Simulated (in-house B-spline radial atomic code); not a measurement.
# U⁵⁷⁺: excited configurations

How much energy does it take to promote electrons of U⁵⁷⁺ to other shells? Each configuration is solved by itself and compared with the reference.

Method: non-relativistic Hartree-Fock, average of configuration, point nucleus, basis-set limit. Code: in-house B-spline radial atomic code version 1.

## 1. Starting point

| Quantity | Value |
| --- | --- |
| element | uranium (Z = 92) |
| charge | +57 |
| electrons | 35 |
| configuration | [Ar] 3d10 4s2 4p5 |
| Hamiltonian | non-relativistic |
| nucleus | point |

Outer shells as boxes (Hund's rule):

[Ar] 3d10 4s2 4p5
```
[Ar] core
3d [↑↓][↑↓][↑↓][↑↓][↑↓]
4s [↑↓]
4p [↑↓][↑↓][↑ ]
```

The boxes draw the filling by Hund's rule, which heavy ions in jj coupling don't follow; these runs average over all states of the configuration.

Settings of the run:

```ini
Z = 92
electrons = 35.0
configuration = [Ar] 3d10 4s2 4p5
hamiltonian = nr
method = hf
spin_polarised = False
```

From the earlier run of the reference: total energy -23096.832294 hartree. Levels, eight at most:

| orbital | occupation | energy (eV) | <r> (bohr) |
| --- | --- | --- | --- |
| 1s | 2 | -104357.5 | 0.01644 |
| 2s | 2 | -20899.6 | 0.06864 |
| 2p | 6 | -20311.8 | 0.05794 |
| 3s | 2 | -7550.33 | 0.1674 |
| 3p | 6 | -7272.90 | 0.1587 |
| 3d | 10 | -6771.06 | 0.1374 |
| 4s | 2 | -3737.52 | 0.3238 |
| 4p | 5 | -3604.28 | 0.3188 |

## 2. Configuration [Ne] 3s2 3p5 3d10 4s1 4p5 5d1 6s1

Settings of the run:

```ini
Z = 92
electrons = 35.0
configuration = [Ne] 3s2 3p5 3d10 4s1 4p5 5d1 6s1
hamiltonian = nr
method = hf
spin_polarised = False
```

Results of the run (chosen fields of its result record, rounded):

```text
{
  "status": "converged",
  "iterations": 17,
  "energy [hartree]": {"total": -22822.6281711, "kinetic": 22822.6281416, "nuclear": -49314.1249057, "coulomb": 3954.71420146, "exact_exchange": -285.845608427},
  "orbitals [hartree, bohr; first row names the columns]": [
    ["name", "occ", "eps", "<r>"],
    ["1s", 2.0, -3842.284, 0.016435],
    ["2s", 2.0, -774.04766, 0.068601],
    ["2p", 6.0, -752.63393, 0.057946],
    ["3s", 2.0, -281.46784, 0.16699],
    ["3p", 5.0, -254.78225, 0.147],
    ["3d", 10.0, -253.67736, 0.13676],
    ["4s", 1.0, -138.20145, 0.32057],
    ["4p", 5.0, -151.9372, 0.32681],
    ["5d", 1.0, -76.891022, 0.5201],
    ["6s", 1.0, -56.89362, 0.79316]
  ],
  "sum_r [bohr^k]": {"-1": 536.0231, "1": 6.222264, "2": 2.144737},
  "energy_minus_base [hartree]": 274.204123
}
```

It took 0.24 s on 1 thread, shared host.

energy_minus_base is the energy less that of the reference run.

## 3. Energies above the reference

| net move | configuration | energy above the reference (eV) | largest <r> (bohr) |
| --- | --- | --- | --- |
| 3p, 4s → 5d, 6s | [Ne] 3s2 3p5 3d10 4s1 4p5 5d1 6s1 | 7461.47 | 0.793 |

What this shows: The promotion costs 7461.47 eV. Koopmans' estimate of the ionisation threshold is 3604.28 eV; 1 configuration exceeds it by over 2 % and could autoionise. Two partly filled shells share a symmetry and can mix in the average, which may lower the energy, for: 3p, 4s → 5d, 6s. These are averages over configurations, without correlation, not spectroscopic levels.
